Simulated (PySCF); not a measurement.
# C₃H₅B: core binding energies at several levels of theory

Aim: compute the core binding energies of C₃H₅B (`BC1=CC1`) at several levels, and see how far they spread and what each costs.

The runs use PySCF 2.14.0, with density-fitted response routines of our own; the level of theory stands in each step. All values are computed, except where a source is named. Atoms are numbered from 0 throughout.

**1. The molecule as given**

9 atoms, charge 0, multiplicity 1; geometry from: GFN2-xTB. The atoms were then displaced at random by about 0.01 Å, so the start is not that level's minimum.

Bonds of the start (Å): B0–C1 1.52, C1–C2 1.33, C2–C3 1.47, C3–C1 1.50, B0–H4 1.18, B0–H5 1.14, C2–H6 1.05, C3–H7 1.09, C3–H8 1.11.

**2. Geometry optimisation at PBE0-D3(BJ)/def2-SVP**

What the job is given:

```
{"job": {"xc": "PBE0", "basis": "def2-SVP", "d3": "d3bj", "grid": 1, "shake": 0.01, "kind": "geom"}, "charge": 0, "multiplicity": 1}
B      1.680840     0.211150     0.000900
C      0.156860     0.226990    -0.022080
C     -1.065010     0.746140    -0.009600
C     -1.007520    -0.723500    -0.047180
H      2.253140     0.885590    -0.778310
H      2.224720    -0.424910     0.771030
H     -1.651930     1.592640     0.180810
H     -1.215300    -1.234640    -0.983430
H     -1.317990    -1.296610     0.854130
```

The run is started by

```sh
OMP_NUM_THREADS=1 python probes_run.py task.json out
```

This one command runs all jobs of the session in turn.

Standard output:

```text
step   0  E = -141.77516881  max force = 0.040324
step   1  E = -141.78022970  max force = 0.009011
step   2  E = -141.78080480  max force = 0.004946
step   3  E = -141.78098439  max force = 0.005630
step   4  E = -141.78109009  max force = 0.004118
step   5  E = -141.78116519  max force = 0.001814
step   6  E = -141.78118922  max force = 0.001101
step   7  E = -141.78120251  max force = 0.000879
step   8  E = -141.78120857  max force = 0.000547
step   9  E = -141.78121327  max force = 0.000614
step  10  E = -141.78121673  max force = 0.000608
step  11  E = -141.78121925  max force = 0.000442
optimisation converged
```

Run time: 15 s. Hardware: 1 thread of Arm Neoverse V2, shared host; peak memory 0.34 GiB.

The steps of the relaxation:

| step | energy from step 0 (eV) | largest force component (eV/Å) |
| --- | --- | --- |
| 0 | 0.0000 | 2.0735 |
| 1 | -0.1377 | 0.4634 |
| 2 | -0.1534 | 0.2543 |
| 3 | -0.1582 | 0.2895 |
| 4 | -0.1611 | 0.2118 |
| 5 | -0.1632 | 0.0933 |
| 6 | -0.1638 | 0.0566 |
| 7 | -0.1642 | 0.0452 |
| 8 | -0.1644 | 0.0281 |
| 9 | -0.1645 | 0.0316 |
| 10 | -0.1646 | 0.0313 |
| 11 | -0.1646 | 0.0227 |

Distances of close pairs at the start and the end, largest changes first:

| bond | before (Å) | after (Å) | change (Å) |
| --- | --- | --- | --- |
| B0–H5 | 1.137 | 1.209 | +0.072 |
| C1–C3 | 1.503 | 1.551 | +0.048 |
| C2–H6 | 1.048 | 1.088 | +0.041 |
| B0–H4 | 1.179 | 1.209 | +0.030 |
| C1–C2 | 1.328 | 1.309 | -0.019 |
| B0–C1 | 1.524 | 1.508 | -0.016 |
| C3–H7 | 1.087 | 1.099 | +0.013 |
| C3–H8 | 1.112 | 1.102 | -0.010 |

The final coordinates are the input of the step that follows.

| at the end point | value |
| --- | --- |
| point group (found at 0.08 Å tolerance) | C1 |
| rotational constants (GHz, main isotopes) | 21.811, 6.566, 5.408 |
| dipole moment (D) | 0.82 |

**3. X-ray photoelectron lines: SCAN, X2C**

What the job is given:

```
{"job": {"kind": "xps"}, "charge": 0, "multiplicity": 1}
B      1.620299     0.334862    -0.250784
C      0.125452     0.297196    -0.054084
C     -1.086421     0.676856     0.263239
C     -0.997180    -0.769353     0.034175
H      2.126931     0.992867    -1.129078
H      2.317120    -0.348581     0.463023
H     -1.687931     1.475314     0.693519
H     -1.325096    -1.201649    -0.921886
H     -1.034874    -1.477123     0.878346
```

Level: delta-SCF UKS SCAN, pcX-2 on the ionised atom, pcseg-1 elsewhere, spin-free X2C.

Standard output:

```text
ground state, core basis on atom 0 (B), 112 functions
  cycle   1  E = -141.97926603  |g| = 3.16e-01
  cycle   2  E = -141.95685152  |g| = 4.27e-01
  cycle   3  E = -142.00805515  |g| = 9.63e-02
  cycle   4  E = -142.00990521  |g| = 4.69e-02
  cycle   5  E = -142.01047179  |g| = 1.49e-02
  cycle   6  E = -142.01054605  |g| = 3.18e-03
  cycle   7  E = -142.01054920  |g| = 1.51e-03
  cycle   8  E = -142.01054947  |g| = 2.77e-04
  E(ground) = -142.01777395 Eh
hole in B 1s of atom 0
  cycle   1  E = -134.38942355  |g| = 1.15e+00
  cycle   2  E = -132.83209158  |g| = 1.88e+00
  cycle   3  E = -134.56700408  |g| = 5.70e-01
  cycle   4  E = -134.65807657  |g| = 4.75e-01
  cycle   5  E = -134.80946831  |g| = 6.99e-02
  cycle   6  E = -134.81049012  |g| = 7.95e-02
  cycle   7  E = -134.81445685  |g| = 3.79e-02
  cycle   8  E = -134.81611002  |g| = 2.91e-02
  cycle   9  E = -134.81713766  |g| = 2.16e-02
  cycle  10  E = -134.81749652  |g| = 6.71e-03
  cycle  11  E = -134.81752709  |g| = 3.54e-03
  cycle  12  E = -134.81754700  |g| = 1.20e-03
  cycle  13  E = -134.81755053  |g| = 4.97e-04
  E(ion) = -134.82461961 Eh   <S^2> = 1.2128   hole on atom = 1.000   binding energy = 195.736 eV
ground state, core basis on atom 1 (C), 112 functions
  cycle   1  E = -142.02211824  |g| = 5.88e-02
  cycle   2  E = -142.02170711  |g| = 4.23e-02
  cycle   3  E = -142.02145566  |g| = 5.16e-02
  cycle   4  E = -142.02221705  |g| = 5.50e-03
  cycle   5  E = -142.02222486  |g| = 8.69e-04
  cycle   6  E = -142.02222545  |g| = 1.51e-04
  E(ground) = -142.02865613 Eh
hole in C 1s of atom 1
  cycle   1  E = -130.76536623  |g| = 1.51e+00
  cycle   2  E = -129.75514036  |g| = 2.02e+00
  cycle   3  E = -131.19244816  |g| = 5.67e-01
  cycle   4  E = -131.27713972  |g| = 3.49e-01
  cycle   5  E = -131.34127009  |g| = 8.85e-02
  cycle   6  E = -131.34540590  |g| = 2.62e-02
  cycle   7  E = -131.34580756  |g| = 1.39e-02
  cycle   8  E = -131.34600832  |g| = 5.90e-03
  cycle   9  E = -131.34612110  |g| = 4.50e-03
  cycle  10  E = -131.34618067  |g| = 2.55e-03
  cycle  11  E = -131.34619170  |g| = 9.03e-04
  cycle  12  E = -131.34619404  |g| = 3.72e-04
  E(ion) = -131.35099215 Eh   <S^2> = 0.8355   hole on atom = 1.000   binding energy = 290.554 eV
ground state, core basis on atom 2 (C), 112 functions
  cycle   1  E = -142.02225086  |g| = 6.17e-02
  cycle   2  E = -142.02137847  |g| = 6.33e-02
  cycle   3  E = -142.02183418  |g| = 4.66e-02
  cycle   4  E = -142.02242652  |g| = 6.87e-03
  cycle   5  E = -142.02243983  |g| = 8.40e-04
  cycle   6  E = -142.02244121  |g| = 2.51e-04
  E(ground) = -142.02832386 Eh
hole in C 1s of atom 2
  cycle   1  E = -130.75017672  |g| = 1.51e+00
  cycle   2  E = -129.53685857  |g| = 2.06e+00
  cycle   3  E = -131.21315464  |g| = 4.63e-01
  cycle   4  E = -131.30680972  |g| = 2.18e-01
  cycle   5  E = -131.33331093  |g| = 5.24e-02
  cycle   6  E = -131.33445230  |g| = 3.29e-02
  cycle   7  E = -131.33504420  |g| = 6.63e-03
  cycle   8  E = -131.33509637  |g| = 3.66e-03
  cycle   9  E = -131.33511762  |g| = 3.30e-03
  cycle  10  E = -131.33513264  |g| = 1.16e-03
  cycle  11  E = -131.33513585  |g| = 4.12e-04
  E(ion) = -131.33995123 Eh   <S^2> = 0.8034   hole on atom = 1.000   binding energy = 290.845 eV
ground state, core basis on atom 3 (C), 112 functions
  cycle   1  E = -142.02122446  |g| = 5.91e-02
  cycle   2  E = -142.02081382  |g| = 4.38e-02
  cycle   3  E = -142.02071219  |g| = 4.74e-02
  cycle   4  E = -142.02132502  |g| = 9.14e-03
  cycle   5  E = -142.02134684  |g| = 8.05e-04
  cycle   6  E = -142.02134718  |g| = 2.22e-04
  E(ground) = -142.02658610 Eh
hole in C 1s of atom 3
  cycle   1  E = -130.75153844  |g| = 1.51e+00
  cycle   2  E = -129.92681086  |g| = 1.92e+00
  cycle   3  E = -131.26242296  |g| = 3.74e-01
  cycle   4  E = -131.29896102  |g| = 2.13e-01
  cycle   5  E = -131.31774351  |g| = 1.15e-01
  cycle   6  E = -131.32459957  |g| = 2.26e-02
  cycle   7  E = -131.32488457  |g| = 8.55e-03
  cycle   8  E = -131.32493753  |g| = 3.19e-03
  cycle   9  E = -131.32494885  |g| = 1.54e-03
  cycle  10  E = -131.32495426  |g| = 5.64e-04
  cycle  11  E = -131.32495486  |g| = 3.79e-04
  E(ion) = -131.32894219 Eh   <S^2> = 0.7755   hole on atom = 1.000   binding energy = 291.098 eV
```

It took 10 s on 1 thread of Arm Neoverse V2, shared host; peak memory 0.37 GiB.

The holes in one table. −ε is the ground-state orbital energy:

| hole | stands for | environment | ΔSCF (eV) | −ε (eV) | ⟨S²⟩ |
| --- | --- | --- | --- | --- | --- |
| B1s on B0 | B0 | boron bonded to C, 2 H | 195.74 (doubtful) | 180.5 | 1.213 |
| C1s on C1 | C1 | fully substituted alkene carbon | 290.55 | 274.0 | 0.835 |
| C1s on C2 | C2 | alkene CH | 290.85 | 274.4 | 0.803 |
| C1s on C3 | C3 | three-membered-ring carbon | 291.10 | 274.3 | 0.776 |

Doubtful: the ion did not converge, its hole moved, or its ⟨S²⟩ is well above 0.75.

**4. Core holes by ΔSCF: B3LYP, X2C**

Settings changed since step 3:

```diff
@@ -1,2 +1,2 @@
-{"job": {"kind": "xps"}, "charge": 0, "multiplicity": 1}
+{"job": {"kind": "xps", "xc": "B3LYP"}, "charge": 0, "multiplicity": 1}
 B      1.620299     0.334862    -0.250784
```

Method: delta-SCF UKS B3LYP, pcX-2 on the ionised atom, pcseg-1 elsewhere, spin-free X2C.

Standard output:

```text
ground state, core basis on atom 0 (B), 112 functions
  cycle   1  E = -142.08827737  |g| = 2.50e-01
  cycle   2  E = -142.08181905  |g| = 3.03e-01
  cycle   3  E = -142.10652261  |g| = 6.94e-02
  cycle   4  E = -142.10741448  |g| = 3.39e-02
  cycle   5  E = -142.10770175  |g| = 8.46e-03
  cycle   6  E = -142.10772453  |g| = 1.75e-03
  cycle   7  E = -142.10772553  |g| = 6.25e-04
  cycle   8  E = -142.10772557  |g| = 7.32e-05
  E(ground) = -142.10801308 Eh
hole in B 1s of atom 0
  cycle   1  E = -134.47176531  |g| = 1.15e+00
  cycle   2  E = -133.12146390  |g| = 1.79e+00
  cycle   3  E = -134.69476671  |g| = 5.29e-01
  cycle   4  E = -134.82676486  |g| = 3.36e-01
  cycle   5  E = -134.89286152  |g| = 6.62e-02
  cycle   6  E = -134.89461771  |g| = 4.29e-02
  cycle   7  E = -134.89578833  |g| = 1.15e-02
  cycle   8  E = -134.89616787  |g| = 7.83e-03
  cycle   9  E = -134.89664904  |g| = 7.96e-03
  cycle  10  E = -134.89683755  |g| = 5.65e-03
  cycle  11  E = -134.89686502  |g| = 1.47e-03
  cycle  12  E = -134.89687111  |g| = 4.25e-04
  E(ion) = -134.89714782 Eh   <S^2> = 0.9606   hole on atom = 1.000   binding energy = 196.218 eV
ground state, core basis on atom 1 (C), 112 functions
  cycle   1  E = -142.11677028  |g| = 4.45e-02
  cycle   2  E = -142.11660638  |g| = 3.20e-02
  cycle   3  E = -142.11669154  |g| = 2.65e-02
  cycle   4  E = -142.11686153  |g| = 5.45e-03
  cycle   5  E = -142.11686926  |g| = 4.13e-04
  E(ground) = -142.11708215 Eh
hole in C 1s of atom 1
  cycle   1  E = -130.86398221  |g| = 1.52e+00
  cycle   2  E = -129.99602916  |g| = 1.97e+00
  cycle   3  E = -131.33965346  |g| = 4.56e-01
  cycle   4  E = -131.39983420  |g| = 2.58e-01
  cycle   5  E = -131.43326963  |g| = 4.74e-02
  cycle   6  E = -131.43442845  |g| = 1.19e-02
  cycle   7  E = -131.43452296  |g| = 4.97e-03
  cycle   8  E = -131.43456860  |g| = 2.21e-03
  cycle   9  E = -131.43459426  |g| = 1.05e-03
  cycle  10  E = -131.43459713  |g| = 4.60e-04
  E(ion) = -131.43476536 Eh   <S^2> = 0.7801   hole on atom = 1.000   binding energy = 290.681 eV
ground state, core basis on atom 2 (C), 112 functions
  cycle   1  E = -142.11691945  |g| = 4.58e-02
  cycle   2  E = -142.11658554  |g| = 4.18e-02
  cycle   3  E = -142.11683415  |g| = 2.74e-02
  cycle   4  E = -142.11702691  |g| = 2.51e-03
  cycle   5  E = -142.11702854  |g| = 3.44e-04
  E(ground) = -142.11707548 Eh
hole in C 1s of atom 2
  cycle   1  E = -130.84787629  |g| = 1.52e+00
  cycle   2  E = -129.94446530  |g| = 1.96e+00
  cycle   3  E = -131.35616755  |g| = 3.64e-01
  cycle   4  E = -131.40931702  |g| = 1.67e-01
  cycle   5  E = -131.42138448  |g| = 5.46e-02
  cycle   6  E = -131.42301159  |g| = 1.15e-02
  cycle   7  E = -131.42309207  |g| = 4.42e-03
  cycle   8  E = -131.42311466  |g| = 2.35e-03
  cycle   9  E = -131.42312610  |g| = 1.19e-03
  cycle  10  E = -131.42313027  |g| = 4.17e-04
  E(ion) = -131.42318851 Eh   <S^2> = 0.7749   hole on atom = 1.000   binding energy = 290.995 eV
ground state, core basis on atom 3 (C), 112 functions
  cycle   1  E = -142.11551547  |g| = 4.29e-02
  cycle   2  E = -142.11547009  |g| = 2.03e-02
  cycle   3  E = -142.11549103  |g| = 1.77e-02
  cycle   4  E = -142.11556775  |g| = 1.62e-03
  cycle   5  E = -142.11556956  |g| = 4.99e-04
  E(ground) = -142.11575834 Eh
hole in C 1s of atom 3
  cycle   1  E = -130.84849033  |g| = 1.51e+00
  cycle   2  E = -130.18433044  |g| = 1.85e+00
  cycle   3  E = -131.37503530  |g| = 2.98e-01
  cycle   4  E = -131.40427703  |g| = 1.34e-01
  cycle   5  E = -131.41205873  |g| = 6.06e-02
  cycle   6  E = -131.41381747  |g| = 1.35e-02
  cycle   7  E = -131.41392035  |g| = 2.83e-03
  cycle   8  E = -131.41392662  |g| = 1.01e-03
  cycle   9  E = -131.41392858  |g| = 3.05e-04
  E(ion) = -131.41410332 Eh   <S^2> = 0.7618   hole on atom = 1.000   binding energy = 291.207 eV
```

Wall time 9.6 s (1 thread of Arm Neoverse V2, shared host); peak memory 0.42 GiB.

Binding energies by hole, beside the orbital energy of the ground state; the difference holds orbital relaxation and, for a density functional, its self-interaction error:

| hole | stands for | environment | ΔSCF (eV) | −ε (eV) | ⟨S²⟩ |
| --- | --- | --- | --- | --- | --- |
| B1s on B0 | B0 | boron bonded to C, 2 H | 196.22 (doubtful) | 184.1 | 0.961 |
| C1s on C1 | C1 | fully substituted alkene carbon | 290.68 | 277.3 | 0.780 |
| C1s on C2 | C2 | alkene CH | 291.00 | 277.7 | 0.775 |
| C1s on C3 | C3 | three-membered-ring carbon | 291.21 | 277.7 | 0.762 |

Doubtful: the ion did not converge, its hole moved, or its ⟨S²⟩ is well above 0.75.

**5. X-ray photoelectron lines: PBE0, X2C**

Settings changed since step 4:

```diff
@@ -1,2 +1,2 @@
-{"job": {"kind": "xps", "xc": "B3LYP"}, "charge": 0, "multiplicity": 1}
+{"job": {"kind": "xps", "xc": "PBE0"}, "charge": 0, "multiplicity": 1}
 B      1.620299     0.334862    -0.250784
```

Method: delta-SCF UKS PBE0, pcX-2 on the ionised atom, pcseg-1 elsewhere, spin-free X2C.

Standard output:

```text
ground state, core basis on atom 0 (B), 112 functions
  cycle   1  E = -141.89677799  |g| = 2.18e-01
  cycle   2  E = -141.89518638  |g| = 2.45e-01
  cycle   3  E = -141.91090708  |g| = 6.25e-02
  cycle   4  E = -141.91165452  |g| = 2.89e-02
  cycle   5  E = -141.91186537  |g| = 6.23e-03
  cycle   6  E = -141.91187775  |g| = 1.27e-03
  cycle   7  E = -141.91187821  |g| = 4.39e-04
  E(ground) = -141.91216698 Eh
hole in B 1s of atom 0
  cycle   1  E = -134.30040939  |g| = 1.16e+00
  cycle   2  E = -133.09895846  |g| = 1.69e+00
  cycle   3  E = -134.52593576  |g| = 5.24e-01
  cycle   4  E = -134.67629829  |g| = 2.83e-01
  cycle   5  E = -134.72076638  |g| = 7.06e-02
  cycle   6  E = -134.72329668  |g| = 3.84e-02
  cycle   7  E = -134.72456008  |g| = 1.59e-02
  cycle   8  E = -134.72541769  |g| = 1.24e-02
  cycle   9  E = -134.72664731  |g| = 1.22e-02
  cycle  10  E = -134.72672360  |g| = 6.22e-03
  cycle  11  E = -134.72675249  |g| = 2.40e-03
  cycle  12  E = -134.72676984  |g| = 7.08e-04
  cycle  13  E = -134.72677369  |g| = 3.72e-04
  E(ion) = -134.72704965 Eh   <S^2> = 1.0892   hole on atom = 1.000   binding energy = 195.517 eV
ground state, core basis on atom 1 (C), 112 functions
  cycle   1  E = -141.92244069  |g| = 5.97e-02
  cycle   2  E = -141.92237177  |g| = 2.46e-02
  cycle   3  E = -141.92231888  |g| = 2.86e-02
  cycle   4  E = -141.92251670  |g| = 4.77e-03
  cycle   5  E = -141.92252345  |g| = 2.81e-04
  E(ground) = -141.92274675 Eh
hole in C 1s of atom 1
  cycle   1  E = -130.68821087  |g| = 1.52e+00
  cycle   2  E = -129.97723649  |g| = 1.85e+00
  cycle   3  E = -131.17195885  |g| = 4.35e-01
  cycle   4  E = -131.23270263  |g| = 2.23e-01
  cycle   5  E = -131.25749091  |g| = 4.05e-02
  cycle   6  E = -131.25838968  |g| = 1.06e-02
  cycle   7  E = -131.25849764  |g| = 5.59e-03
  cycle   8  E = -131.25858025  |g| = 3.00e-03
  cycle   9  E = -131.25863657  |g| = 1.34e-03
  cycle  10  E = -131.25864050  |g| = 4.98e-04
  E(ion) = -131.25882079 Eh   <S^2> = 0.7959   hole on atom = 1.000   binding energy = 290.180 eV
ground state, core basis on atom 2 (C), 112 functions
  cycle   1  E = -141.92224111  |g| = 6.15e-02
  cycle   2  E = -141.92194045  |g| = 4.07e-02
  cycle   3  E = -141.92200075  |g| = 3.74e-02
  cycle   4  E = -141.92235975  |g| = 1.16e-03
  cycle   5  E = -141.92236113  |g| = 2.90e-04
  E(ground) = -141.92242860 Eh
hole in C 1s of atom 2
  cycle   1  E = -130.67320736  |g| = 1.52e+00
  cycle   2  E = -129.94512025  |g| = 1.84e+00
  cycle   3  E = -131.18396554  |g| = 3.58e-01
  cycle   4  E = -131.23593099  |g| = 1.57e-01
  cycle   5  E = -131.24652931  |g| = 4.95e-02
  cycle   6  E = -131.24790313  |g| = 1.05e-02
  cycle   7  E = -131.24799608  |g| = 4.87e-03
  cycle   8  E = -131.24803801  |g| = 2.83e-03
  cycle   9  E = -131.24806146  |g| = 1.62e-03
  cycle  10  E = -131.24806893  |g| = 4.76e-04
  E(ion) = -131.24815156 Eh   <S^2> = 0.7865   hole on atom = 1.000   binding energy = 290.462 eV
ground state, core basis on atom 3 (C), 112 functions
  cycle   1  E = -141.92087901  |g| = 5.90e-02
  cycle   2  E = -141.92082472  |g| = 2.16e-02
  cycle   3  E = -141.92078614  |g| = 2.48e-02
  cycle   4  E = -141.92093466  |g| = 3.99e-03
  cycle   5  E = -141.92093815  |g| = 2.07e-04
  E(ground) = -141.92114631 Eh
hole in C 1s of atom 3
  cycle   1  E = -130.67471556  |g| = 1.51e+00
  cycle   2  E = -130.16428244  |g| = 1.73e+00
  cycle   3  E = -131.20211037  |g| = 2.89e-01
  cycle   4  E = -131.23149883  |g| = 1.17e-01
  cycle   5  E = -131.23754442  |g| = 5.08e-02
  cycle   6  E = -131.23877189  |g| = 1.17e-02
  cycle   7  E = -131.23885120  |g| = 2.84e-03
  cycle   8  E = -131.23885935  |g| = 1.11e-03
  cycle   9  E = -131.23886170  |g| = 3.18e-04
  E(ion) = -131.23905223 Eh   <S^2> = 0.7657   hole on atom = 1.000   binding energy = 290.675 eV
```

It took 9.2 s on 1 thread of Arm Neoverse V2, shared host; peak memory 0.42 GiB.

Binding energies by hole, beside the orbital energy of the ground state; the difference holds orbital relaxation and, for a density functional, its self-interaction error:

| hole | stands for | environment | ΔSCF (eV) | −ε (eV) | ⟨S²⟩ |
| --- | --- | --- | --- | --- | --- |
| B1s on B0 | B0 | boron bonded to C, 2 H | 195.52 (doubtful) | 185.0 | 1.089 |
| C1s on C1 | C1 | fully substituted alkene carbon | 290.18 | 278.7 | 0.796 |
| C1s on C2 | C2 | alkene CH | 290.46 | 279.1 | 0.786 |
| C1s on C3 | C3 | three-membered-ring carbon | 290.67 | 279.0 | 0.766 |

Doubtful: the ion did not converge, its hole moved, or its ⟨S²⟩ is well above 0.75.

(Continued in part 2 of 3.)
